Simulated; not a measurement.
# ZnSe: the cost of one run

Method: DFT PBE+D3(BJ), scalar-relativistic, plane waves, PAW.

22 further runs of the same task are left out: 22 set aside as unsound or not needed. Runs told in other sessions of the task aren't counted.

### Step 1. The system as given

It takes space group Cm (No. 8, monoclinic). The conventional cell has a = 7.041 Å, b = 4.065 Å, c = 18.012 Å, α = 90.00°, β = 90.00°, γ = 90.00°. Zn (site symmetry m) is surrounded by 3 Se at 2.36 Å. Around Se (site symmetry m) lie 3 Zn at 2.36 Å.

As a file:

```
Zn Se
1.0
     4.06540    0.00000    0.00000
    -2.03270    3.52074    0.00000
     0.00000    0.00000   18.01250
Zn Se
2 2
Direct
  0.33333 0.66667 0.26405
  0.55556 0.44444 0.46426
  0.66667 0.33333 0.24983
  0.88889 0.11111 0.45003
```

This is the geometry of the first run shown, built on a cell relaxed beforehand with the same method.

### Step 2. The scan

Atoms count from 1 in the order of the input.

The upper layer of a bilayer is slid along a line and lifted, both layers rigid.

First coordinate, slide of the upper layer along the long diagonal of the hexagonal surface cell, from Se4 above Zn1: 9 values from 0.00 to 6.26 Å, periodic. Second coordinate, distance between the facing planes of atoms: 6 values from 3.35 to 5.15 Å.

Nothing else is relaxed. Energies count from the two layers apart. Points are written as (first, second).

### Step 3. Grid point (3.91 Å, 3.35 Å)

The cell repeats along c, and a dipole correction in the vacuum removes the field between the copies.

Contents of input.yaml:

```yaml
crystal:
  lattice:
    - [4.0653987219, 0.0, 0.0]
    - [-2.032699361, 3.5207385697, 0.0]
    - [0.0, 0.0, 18.0124953652]
  atoms:
    - { symbol: Zn, position: [0.3333333333, 0.6666666667, 0.2640526804] }
    - { symbol: Se, position: [0.6666666667, 0.3333333333, 0.2498265737] }
    - { symbol: Zn, position: [0.5555555556, 0.4444444444, 0.4642607921] }
    - { symbol: Se, position: [0.8888888889, 0.1111111111, 0.4500346853] }
basis:
  ecutwfc: 420
kpoints:
  mp_grid: { grid: [9, 9, 1] }
hamiltonian:
  xc: pbe
  pseudopotentials: { kind: paw, paw: { folder: soft_1 } }
  dispersion: d3bj
scf:
  occupations: { method: gaussian, width: 0.05 }
output:
  forces: true
  eigenvalues: true
efield:
  axis: 3
  dipole_correction: true
  ramp_width: 0.04
```

Command:

```bash
dft run input.yaml --threads 1 --pin off --max-ram 3072MiB --backend cpu --events-out ev --progress --plain --runs-dir out
```

Q: Estimate wall time and peak memory on 1 thread of Intel Xeon 6975P-C (Granite Rapids), shared host.

About 12 s, with a peak of 0.55 GiB.
